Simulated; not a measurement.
# C2H8BN: the cost of one run

Computed with an electronic-structure code, Gaussian basis. Level: PBE0-D4, def2-SVP first, then def2-TZVP.

114 further runs of the same task are left out: 114 set aside as unsound or not needed.

## (1) The starting structure

The guess: 12 atoms, charge 0, spin multiplicity 1.

Atoms are counted from 1 here; the program's logs count them from 0.

Bond lengths: B1–N2 1.585 Å, B1–C3 1.457 Å, B1–C5 1.587 Å, N2–H4 1.297 Å, N2–H6 1.011 Å, N2–H7 1.009 Å, C3–H8 1.084 Å, C3–H9 1.082 Å, C5–H10 1.090 Å, C5–H11 1.090 Å, C5–H12 1.087 Å. Angles: N2–B1–C3 105.8°, N2–B1–C5 118.0°, C3–B1–C5 133.5°, B1–N2–H4 60.2°, B1–N2–H6 119.8°, B1–N2–H7 116.6°, H4–N2–H6 121.2°, H4–N2–H7 120.7°, H6–N2–H7 110.3°, B1–C3–H8 125.1°, B1–C3–H9 123.5°, H8–C3–H9 110.2°, B1–C5–H10 111.9°, B1–C5–H11 111.2°, B1–C5–H12 112.2°, H10–C5–H11 106.6°, H10–C5–H12 107.3°, H11–C5–H12 107.2°.

As a file:

```
B    -0.13040   -0.04630   -0.15770
N     0.93410   -1.02300    0.49370
C    -1.43540   -0.55330    0.24690
H    -0.18110   -0.78030    1.10980
C     0.37720    1.35710   -0.69680
H     1.11340   -1.92350    0.07160
H     1.79670   -0.60590    0.80840
H    -1.67310   -1.59670    0.41690
H    -2.34160    0.03650    0.21400
H     0.91550    1.91710    0.06830
H     1.06460    1.23310   -1.53350
H    -0.43990    1.98520   -1.04170
```

Distances that are to change: N2–H4 1.30 Å, B1–N2 1.58 Å, C3–H4 1.54 Å.

## (2) Constrained relaxation of the guess

Input file hold/in.yaml:

```yaml
crystal:
  periodic: [false, false, false]
  atoms:
    - {symbol: B, position_ang: [-0.130400, -0.046300, -0.157700]}
    - {symbol: N, position_ang: [0.934100, -1.023000, 0.493700]}
    - {symbol: C, position_ang: [-1.435400, -0.553300, 0.246900]}
    - {symbol: H, position_ang: [-0.181100, -0.780300, 1.109800]}
    - {symbol: C, position_ang: [0.377200, 1.357100, -0.696800]}
    - {symbol: H, position_ang: [1.113400, -1.923500, 0.071600]}
    - {symbol: H, position_ang: [1.796700, -0.605900, 0.808400]}
    - {symbol: H, position_ang: [-1.673100, -1.596700, 0.416900]}
    - {symbol: H, position_ang: [-2.341600, 0.036500, 0.214000]}
    - {symbol: H, position_ang: [0.915500, 1.917100, 0.068300]}
    - {symbol: H, position_ang: [1.064600, 1.233100, -1.533500]}
    - {symbol: H, position_ang: [-0.439900, 1.985200, -1.041700]}
basis:
  gaussian: {orbitals: def2-SVP}
hamiltonian: {xc: pbe0, dispersion: d4}
relax: {f_tol: 0.04, max_steps: 150, escape_saddle: false, constraints: [{distance: [1, 3]}, {distance: [0, 1]}, {distance: [2, 3]}]}
```

On the command line:

```sh
$ dft run in.yaml --threads 4 --pin off --events-out ev --progress --plain --max-ram 9574MiB
```

**Question.** How long does this run take on 4 threads of Intel Xeon at 2.50GHz, shared host?

About 12 s.
